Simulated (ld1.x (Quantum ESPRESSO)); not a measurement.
# Eu: generating and testing a PAW potential

Task: generate the file, and judge it by its errors in other configurations, its logarithmic derivatives, its ghosts and its cutoff.

Method: ld1.x (Quantum ESPRESSO) 7.5, PBEsol, scalar-relativistic.

## Step 1: Settings

Typed settings, in words:

* element: europium (Eu, Z = 63)
* type: PAW
* frozen core: [Kr] 4d10
* valence charge: 17
* reference configuration: 4f7 5s2 5p6 5d0 6s1.5 6p0 (charge +0.5)
* partial waves: 5s (bound): rcut 1.90, rcutus 3.24 bohr; 6s (bound): rcut 1.90, rcutus 3.24 bohr; 5p (bound): rcut 2.15, rcutus 2.35 bohr; 6p (bound, empty): rcut 2.15, rcutus 2.35 bohr; 5d (bound, empty): rcut 3.10, rcutus 3.65 bohr; 5d channel at 0.15 Ry: rcut 3.10, rcutus 3.65 bohr; 4f (bound): rcut 1.15, rcutus 1.45 bohr; 4f channel at 0.2 Ry: rcut 1.15, rcutus 1.45 bohr
* local potential: all-electron potential smoothed inside 1.60 bohr (lloc = -2)
* core correction: Bessel-smoothed model core inside 0.90 bohr
* augmentation charge: PSQ, inside the norm-conserving radii

## Step 2: Generation

Input file Eu.in:

```
 &input
   title='Eu', zed=63., rel=1, dft='PBESOL', iswitch=3,
   config='[Xe] 4f7 5d0 6s1.5 6p0',
   nld=4, rlderiv=3.95, eminld=-6.0, emaxld=5.0, deld=0.02
 /
 &inputp
   pseudotype=3, lpaw=.true., tm=.true., lloc=-2, rcloc=1.60,
   nlcc=.true., new_core_ps=.true., rcore=0.90,
   which_augfun='PSQ', rmatch_augfun_nc=.true.,
   file_pseudopw='Eu.UPF', file_wfcaegen='ae.wfc', file_wfcncgen='nc.wfc', file_beta='beta', file_chi='chi', file_wfcusgen='us.wfc'
 /
8
5S  1  0   2.00   0.00  1.90  3.24  0.0
6S  2  0   1.50   0.00  1.90  3.24  0.0
5P  2  1   6.00   0.00  2.15  2.35  0.0
6P  3  1   0.00   0.00  2.15  2.35  0.0
5D  3  2   0.00   0.00  3.10  3.65  0.0
5D  3  2   0.00   0.15  3.10  3.65  0.0
4F  4  3   7.00   0.00  1.15  1.45  0.0
4F  4  3   0.00   0.20  1.15  1.45  0.0
 &test
   configts(1)='4f7 5s2 5p6 5d0 6s1.5 6p0'
 /
```

Started as:

```console
$ ld1.x < Eu.in > Eu.out
```

The output, Eu.out (without the banner and most projector matrices):

```text
     Program LD1 v.7.5
     --------------------------- All-electron run ----------------------------

     Eu
     scalar relativistic calculation

     atomic number is 63.00
     dft =PBESOL   lsd =0 sic =0 latt =0  beta=0.20 tr2=1.0E-14
     Exchange-correlation= PBESOL
                           (   1   4  10   8   0   0   0)
     mesh =1261 r(mesh) = 100.16965 a.u. xmin = -7.00 dx = 0.01250
     1 Ry =  13.60569312 eV, c = 137.03599908

     n l     nl                  e(Ry)          e(Ha)          e(eV)
     1 0     1S 1( 2.00)     -3553.9488     -1776.9744    -48353.9364
     2 0     2S 1( 2.00)      -583.8064      -291.9032     -7943.0911
     2 1     2P 1( 6.00)      -520.2209      -260.1104     -7077.9659
     3 0     3S 1( 2.00)      -128.6204       -64.3102     -1749.9693
     3 1     3P 1( 6.00)      -108.8357       -54.4178     -1480.7848
     4 0     4S 1( 2.00)       -25.6891       -12.8446      -349.5185
     4 1     4P 1( 6.00)       -19.1809        -9.5905      -260.9695
     3 2     3D 1(10.00)       -82.3787       -41.1893     -1120.8187
     5 0     5S 1( 2.00)        -3.5047        -1.7523       -47.6834
     5 1     5P 1( 6.00)        -1.9678        -0.9839       -26.7730
     4 2     4D 1(10.00)       -10.1179        -5.0589      -137.6606
     4 3     4F 1( 7.00)        -0.4197        -0.2099        -5.7105
     5 2     5D 1( 0.00)        -0.3112        -0.1556        -4.2341
     6 0     6S 1( 1.50)        -0.4422        -0.2211        -6.0164
     6 1     6P 1( 0.00)        -0.2330        -0.1165        -3.1698

     final scf error:  8.8E-15 reached in  28 iterations

     Etot =  -21680.433479 Ry,  -10840.216739 Ha, -294977.324687 eV

     Ekin =   23227.127358 Ry,   11613.563679 Ha,  316021.166967 eV
     Encl =  -52841.304070 Ry,  -26420.652035 Ha, -718942.567399 eV
     Eh   =    8410.052154 Ry,    4205.026077 Ha,  114424.588749 eV
     Exc  =    -476.308920 Ry,    -238.154460 Ha,   -6480.513004 eV

     normalization and overlap integrals

     s(1S/1S) =  1.000000  <r> =   0.0223  <r2> =    0.0007  r(max) =   0.0142
     s(2S/2S) =  1.000000  <r> =   0.0951  <r2> =    0.0107  r(max) =   0.0806
     s(2P/2P) =  1.000000  <r> =   0.0839  <r2> =    0.0086  r(max) =   0.0652
     s(3S/3S) =  1.000000  <r> =   0.2497  <r2> =    0.0712  r(max) =   0.2304
     s(3P/3P) =  1.000000  <r> =   0.2481  <r2> =    0.0713  r(max) =   0.2247
     s(4S/4S) =  1.000000  <r> =   0.5662  <r2> =    0.3618  r(max) =   0.5256
     s(4P/4P) =  1.000000  <r> =   0.5996  <r2> =    0.4090  r(max) =   0.5526
     s(3D/3D) =  1.000000  <r> =   0.2260  <r2> =    0.0600  r(max) =   0.1839
     s(5S/5S) =  1.000000  <r> =   1.3803  <r2> =    2.1455  r(max) =   1.2298
     s(5P/5P) =  1.000000  <r> =   1.6284  <r2> =    3.0193  r(max) =   1.4111
     s(4D/4D) =  1.000000  <r> =   0.6544  <r2> =    0.4971  r(max) =   0.5737
     s(4F/4F) =  1.000000  <r> =   0.9724  <r2> =    1.3186  r(max) =   0.5956
     s(5D/5D) =  1.000000  <r> =   3.0215  <r2> =   11.1778  r(max) =   2.1051
     s(6S/6S) =  1.000000  <r> =   4.0285  <r2> =   18.3133  r(max) =   3.5144
     s(6P/6P) =  1.000000  <r> =   5.3159  <r2> =   32.0204  r(max) =   4.5693

     ------------------------ End of All-electron run ------------------------

     --------------------- Generating PAW atomic setup --------------------

      Generating local potential from pseudized AE potential:
      Matching radius rcloc =   1.6000
      Enforcing V''(0)=0 (lloc=-2)

      Local pseudo, rcloc= 1.619 Estimated cut-off energy=    12.08 Ry

      Computing core charge for nlcc:

       r > 0.91 : true rho core
      Core charge pseudized with two Bessel functions
      Integrated core pseudo-charge :  24.07
      Wfc-us  5S rcutus= 3.260  Estimated cut-off energy=     5.66 Ry
      Wfc-us  6S rcutus= 3.260  Estimated cut-off energy=    11.49 Ry
      Wfc-us  5P rcutus= 2.356  Estimated cut-off energy=    15.13 Ry
      Wfc-us  6P rcutus= 2.356  Estimated cut-off energy=    27.08 Ry
      Wfc-us  5D rcutus= 3.695  Estimated cut-off energy=     8.46 Ry
      Wfc-us  5D rcutus= 3.695  Estimated cut-off energy=    14.03 Ry
      Wfc-us  4F rcutus= 1.465  Estimated cut-off energy=    73.89 Ry
      Wfc-us  4F rcutus= 1.465  Estimated cut-off energy=    85.05 Ry

     Required augmentation: PSQ   radius:    3.650000

     Q pseudized with Bessel functions
     Expected ecutrho=     427.8646 due to l1=  3   l2=  3

     Estimated PAW energy = -634.282132 Ryd

     The PAW screened D coefficients
    -1.55985     2.83551     0.00000     0.00000     0.00000     0.00000
     0.00000     0.00000
     2.83551     4.96915     0.00000     0.00000     0.00000     0.00000
     0.00000     0.00000
     0.00000     0.00000     0.87959     0.54912     0.00000     0.00000
     0.00000     0.00000
     0.00000     0.00000     0.54912     0.19393     0.00000     0.00000
     0.00000     0.00000
     0.00000     0.00000     0.00000     0.00000    -0.10395     0.02570
     0.00000     0.00000
     0.00000     0.00000     0.00000     0.00000     0.02570     0.04013
     0.00000     0.00000
     0.00000     0.00000     0.00000     0.00000     0.00000     0.00000
    -2.76553    -1.42341
     0.00000     0.00000     0.00000     0.00000     0.00000     0.00000
    -1.42341    -0.72540

     The PAW descreened D coefficients (US)
     1.99769     0.35961     0.00000     0.00000     0.00000     0.00000
     0.00000     0.00000
     0.35961    -5.99848     0.00000     0.00000     0.00000     0.00000
     0.00000     0.00000
     0.00000     0.00000     0.61077     0.17597     0.00000     0.00000
     0.00000     0.00000
     0.00000     0.00000     0.17597    -0.33725     0.00000     0.00000
     0.00000     0.00000
     0.00000     0.00000     0.00000     0.00000     0.84077     1.09343
     0.00000     0.00000
     0.00000     0.00000     0.00000     0.00000     1.09343     0.58427
     0.00000     0.00000
     0.00000     0.00000     0.00000     0.00000     0.00000     0.00000
     1.75321     1.23166
     0.00000     0.00000     0.00000     0.00000     0.00000     0.00000
     1.23166     0.83496

     ------------------- End of pseudopotential generation -------------------

     [... the all-electron block is printed once more ...]


     Computing logarithmic derivative in   3.95759
     Computing logarithmic derivative in   3.95759
     Computing the partial wave expansion
     R is outside the sphere for l=    0 j= 0.00
     R is outside the sphere for l=    0 j= 0.00
     R is outside the sphere for l=    1 j= 0.00
     R is outside the sphere for l=    1 j= 0.00
     R is outside the sphere for l=    2 j= 0.00
     R is outside the sphere for l=    2 j= 0.00
     R is outside the sphere for l=    3 j= 0.00
     R is outside the sphere for l=    3 j= 0.00

     ---------------------- Testing the pseudopotential ----------------------

     Eu
     scalar relativistic calculation

     atomic number is 63.00   valence charge is 17.00
     dft = SLA  PW   PSX  PSC   lsd =0 sic =0 latt =0  beta=0.20 tr2=1.0E-14
     mesh =1261 r(mesh) = 100.16965 xmin = -7.00 dx = 0.01250

     n l     nl             e AE (Ry)        e PS (Ry)    De AE-PS (Ry)
     4 3     4F   1( 7.00)       -0.41971       -0.41973        0.00002
     1 0     5S   1( 2.00)       -3.50467       -3.50468        0.00002
     2 1     5P   1( 6.00)       -1.96778       -1.96780        0.00002
     3 2     5D   1( 0.00)       -0.31120       -0.31121        0.00001
     2 0     6S   1( 1.50)       -0.44219       -0.44220        0.00001
     3 1     6P   1( 0.00)       -0.23297       -0.23298        0.00001

     eps = 9.6E-15  iter = 11

     Etot =  -21680.433479 Ry,  -10840.216739 Ha, -294977.324687 eV
     Etotps =  -634.282134 Ry,    -317.141067 Ha,   -8629.848069 eV

     Ekin =     370.127590 Ry,     185.063795 Ha,    5035.842413 eV
     Encl =    -701.809655 Ry,    -350.904827 Ha,   -9548.606796 eV
     Ehrt =     173.708816 Ry,      86.854408 Ha,    2363.428839 eV
     Ecxc =    -476.308885 Ry,    -238.154443 Ha,   -6480.512525 eV
     (Ecc =     -81.249557 Ry,     -40.624778 Ha,   -1105.456536 eV)

     ---------------------- End of pseudopotential test ----------------------
```

It took 2.2 s on 1 thread of Neoverse-N1, shared host. (Generation and the later configuration tests together.)

Partial waves on a coarse radial grid (AE all-electron, PS pseudo):

| r (bohr) | 6p AE | 6p PS |
| --- | --- | --- |
| 0.182 | -0.0813 | -0.0243 |
| 0.365 | 0.0828 | -0.0899 |
| 0.548 | 0.1016 | -0.1765 |
| 0.730 | -0.0178 | -0.2576 |
| 0.912 | -0.1337 | -0.3110 |
| 1.095 | -0.1981 | -0.3239 |
| 1.277 | -0.2102 | -0.2954 |
| 1.460 | -0.1836 | -0.2351 |
| 1.642 | -0.1328 | -0.1584 |
| 1.825 | -0.0685 | -0.0774 |
| 2.007 | 0.0008 | -0.0008 |
| 2.190 | 0.0706 | 0.0706 |
| 2.372 | 0.1369 | 0.1369 |
| 2.555 | 0.1986 | 0.1986 |
| 2.738 | 0.2544 | 0.2544 |
| 2.920 | 0.3037 | 0.3037 |
| 3.102 | 0.3468 | 0.3468 |
| 3.285 | 0.3839 | 0.3839 |
| 3.468 | 0.4151 | 0.4151 |
| 3.650 | 0.4404 | 0.4404 |
| 3.832 | 0.4602 | 0.4602 |
| 4.015 | 0.4750 | 0.4750 |
| 4.198 | 0.4850 | 0.4850 |
| 4.380 | 0.4906 | 0.4906 |
| 4.562 | 0.4922 | 0.4922 |
| 4.745 | 0.4903 | 0.4903 |

## Step 3: Transferability test

Input file Eu.test.in:

```
 &input
   title='Eu', zed=63., rel=1, dft='PBESOL', iswitch=2,
   config='[Xe] 4f7 5d0 6s1.5 6p0'
 /
 &test
   file_pseudo='Eu.UPF', nconf=8,
   configts(1)='4f7 5s2 5p6 5d0 6s1.5 6p0',
   configts(2)='4f7 5s2 5p6 5d0 6s2 6p0',
   configts(3)='4f7 5s2 5p6 5d0 6s1 6p0',
   configts(4)='4f7 5s2 5p6 5d0 6s0 6p0',
   configts(5)='4f6 5s2 5p6 5d0 6s2 6p0',
   configts(6)='4f6 5s2 5p6 5d1 6s2 6p0',
   configts(7)='4f7 5s2 5p6 5d0 6s1 6p1',
   configts(8)='4f6 5s2 5p6 5d1 6s1 6p0'
 /
```

Started as:

```console
$ ld1.x < Eu.test.in > Eu.test.out
```

Eu.test.out, the pseudopotential blocks:

```text
     ---------------------- Testing the pseudopotential ----------------------

     Eu
     scalar relativistic calculation

     atomic number is 63.00   valence charge is 17.00
     dft =SLA  PW   PSX  PSC   lsd =0 sic =0 latt =0  beta=0.20 tr2=1.0E-14
     mesh =1261 r(mesh) = 100.16965 xmin = -7.00 dx = 0.01250

     n l     nl             e AE (Ry)        e PS (Ry)    De AE-PS (Ry)
     4 3     4F   1( 7.00)       -0.41971       -0.41973        0.00002
     1 0     5S   1( 2.00)       -3.50467       -3.50468        0.00002
     2 1     5P   1( 6.00)       -1.96778       -1.96780        0.00002
     3 2     5D   1( 0.00)       -0.31120       -0.31121        0.00001
     2 0     6S   1( 1.50)       -0.44219       -0.44220        0.00001
     3 1     6P   1( 0.00)       -0.23297       -0.23298        0.00001

     eps = 5.4E-15  iter = 11

     Etot =  -21680.433479 Ry,  -10840.216739 Ha, -294977.324687 eV
     Etotps =  -634.282135 Ry,    -317.141068 Ha,   -8629.848083 eV

     Ekin =     370.127589 Ry,     185.063794 Ha,    5035.842388 eV
     Encl =    -701.809655 Ry,    -350.904827 Ha,   -9548.606796 eV
     Ehrt =     173.708817 Ry,      86.854408 Ha,    2363.428851 eV
     Ecxc =    -476.308885 Ry,    -238.154443 Ha,   -6480.512527 eV
     (Ecc =     -81.249557 Ry,     -40.624778 Ha,   -1105.456536 eV)

     ---------------------- End of pseudopotential test ----------------------
```

7 tests gave no usable energy difference (4f7 5s2 5p6 5d0 6s2 6p0; 4f7 5s2 5p6 5d0 6s1 6p0; 4f7 5s2 5p6 5d0 6s0 6p0; 4f6 5s2 5p6 5d0 6s2 6p0; others); the test run stopped with "negative rho".

## Step 4: Logarithmic derivatives

Taken from the files of the generation run. The phase is arctan(r·u′/u) with u = r·R, unwrapped, with energies in Ry. A pole is an energy at which the radial function vanishes at the test radius. The pseudo phase is shifted by a multiple of π to meet the all-electron one at the reference energy. Levels narrower than the energy grid can be missing from the poles. The last column is the largest difference on the grid between −1 and +1 Ry.

```tsv
channel	radius (bohr)	reference (Ry)	poles AE	poles PS	window around the reference with phases within 0.05 rad (Ry)	largest difference near zero (rad)
s	3.96	-0.44	-3.51, 0.41, 4.34	-3.51, 0.43, 4.79	below 1.5	0.009
p	3.96	-0.23	-1.95, 1.16	-1.95, 1.16	below 2.7	0.000
d	3.96	-0.31	-0.06, 2.61	-0.07, 0.09	below 0.1	3.139
f	3.96	-0.42	-0.41, 1.72, 4.84	-0.41, 1.72, 4.85	the whole range	0.000
```

Phases (rad) along the scan:

| E (Ry) | d AE | d PS | p AE | p PS |
| --- | --- | --- | --- | --- |
| -6.00 | 1.465 | 1.464 | 1.462 | 1.462 |
| -5.48 | 1.460 | 1.458 | 1.457 | 1.457 |
| -4.96 | 1.454 | 1.452 | 1.450 | 1.450 |
| -4.44 | 1.447 | 1.444 | 1.442 | 1.442 |
| -3.92 | 1.439 | 1.435 | 1.433 | 1.433 |
| -3.40 | 1.428 | 1.424 | 1.420 | 1.420 |
| -2.88 | 1.414 | 1.409 | 1.403 | 1.403 |
| -2.36 | 1.396 | 1.389 | 1.372 | 1.372 |
| -1.84 | 1.368 | 1.359 | -1.738 | -1.738 |
| -1.32 | 1.319 | 1.308 | -1.826 | -1.826 |
| -0.80 | 1.185 | 1.171 | -1.945 | -1.945 |
| -0.28 | -1.079 | -1.080 | -2.431 | -2.431 |
| 0.24 | -1.759 | -4.898 | -4.241 | -4.241 |
| 0.76 | -2.173 | -5.157 | -4.615 | -4.615 |
| 1.28 | -4.083 | -5.946 | -4.734 | -4.734 |
| 1.80 | -4.549 | -7.221 | -4.823 | -4.821 |
| 2.32 | -4.671 | -7.561 | -4.955 | -4.947 |
| 2.84 | -4.741 | -7.681 | -5.508 | -5.420 |
| 3.36 | -4.808 | -7.742 | -7.397 | -7.327 |
| 3.88 | -4.917 | -7.779 | -7.689 | -7.669 |
| 4.40 | -5.359 | -7.805 | -7.777 | -7.765 |
| 4.92 | -7.383 | -7.825 | -7.826 | -7.814 |

## Step 5: Plane-wave convergence, by spherical Bessel functions

This step uses the generator's waves and projectors in a separate script. Basis: spherical Bessel functions vanishing at 20 bohr, q² up to the cutoff; potential fixed at the reference.

All-electron valence levels (Ry): 5s -3.5047, 6s -0.4422, 5p -1.9678, 6p -0.2330, 5d -0.3112, 4f -0.4197. The lowest levels of each channel (Ry) by cutoff; the last column sums, over occupied levels, occupation times the distance from the level at 400 Ry. A positive value at high cutoff is not a bound level.

| cutoff (Ry) | s #1 | s #2 | p #1 | p #2 | d #1 | f #1 | Σ f·Δε (mRy) |
| --- | --- | --- | --- | --- | --- | --- | --- |
| 8 | -3.5046 | -0.4368 | -1.9303 | -0.2183 | -0.3110 | 0.0143 | 3271.7 |
| 12 | -3.5047 | -0.4418 | -1.9644 | -0.2262 | -0.3112 | 0.0142 | 3059.0 |
| 18 | -3.5047 | -0.4422 | -1.9675 | -0.2318 | -0.3112 | 0.0141 | 3039.1 |
| 30 | -3.5047 | -0.4422 | -1.9678 | -0.2329 | -0.3112 | 0.0132 | 3030.7 |
| 40 | -3.5047 | -0.4422 | -1.9678 | -0.2330 | -0.3112 | -0.2371 | 1278.3 |
| 50 | -3.5047 | -0.4422 | -1.9678 | -0.2330 | -0.3112 | -0.3942 | 178.9 |
| 60 | -3.5047 | -0.4422 | -1.9678 | -0.2330 | -0.3112 | -0.4166 | 21.8 |
| 70 | -3.5047 | -0.4422 | -1.9678 | -0.2330 | -0.3112 | -0.4185 | 8.5 |
| 90 | -3.5047 | -0.4422 | -1.9678 | -0.2330 | -0.3112 | -0.4192 | 3.8 |
| 110 | -3.5047 | -0.4422 | -1.9678 | -0.2330 | -0.3112 | -0.4196 | 0.9 |
| 140 | -3.5047 | -0.4422 | -1.9678 | -0.2330 | -0.3112 | -0.4197 | 0.4 |
| 400 | -3.5047 | -0.4422 | -1.9678 | -0.2330 | -0.3112 | -0.4197 | 0.0 |

The sum stays within 10 mRy from 70 Ry and within 1 mRy from 110 Ry. The sum leaves out empty levels, which can need more. Ghost test: no level below the all-electron spectrum of its channel (s, p, d, f tested).

## Step 6: What came out

| quantity | value |
| --- | --- |
| cutoffs for 10 and 1 mRy, occupied levels | 70 Ry and 110 Ry |
| bound ghosts | none found |
| configuration tests | no usable energy difference |
| largest phase difference near zero energy, channels read | 3.139 rad |
| lowest eigenvalue of the overlap (Bessel basis) | 0.008 (s) |
| density cutoff estimated by the generator | 428 Ry |

In words: The overlap operator is nearly singular (0.008). The test run broke off, so later configurations gave nothing; no test gave an energy difference. The potential is of middling hardness: the looser tolerance needs 70 Ry. The slowest occupied level is 4f: taken alone it needs 90 Ry to come within 1 mRy, against 15 Ry for 5p. No bound ghost shows below the valence levels. Near zero energy the largest phase difference among the channels read is 3.14 rad, in the d channel. A step near π is an extra or missing state, not a misfit of shape. All of this concerns the isolated atom, not yet a solid.
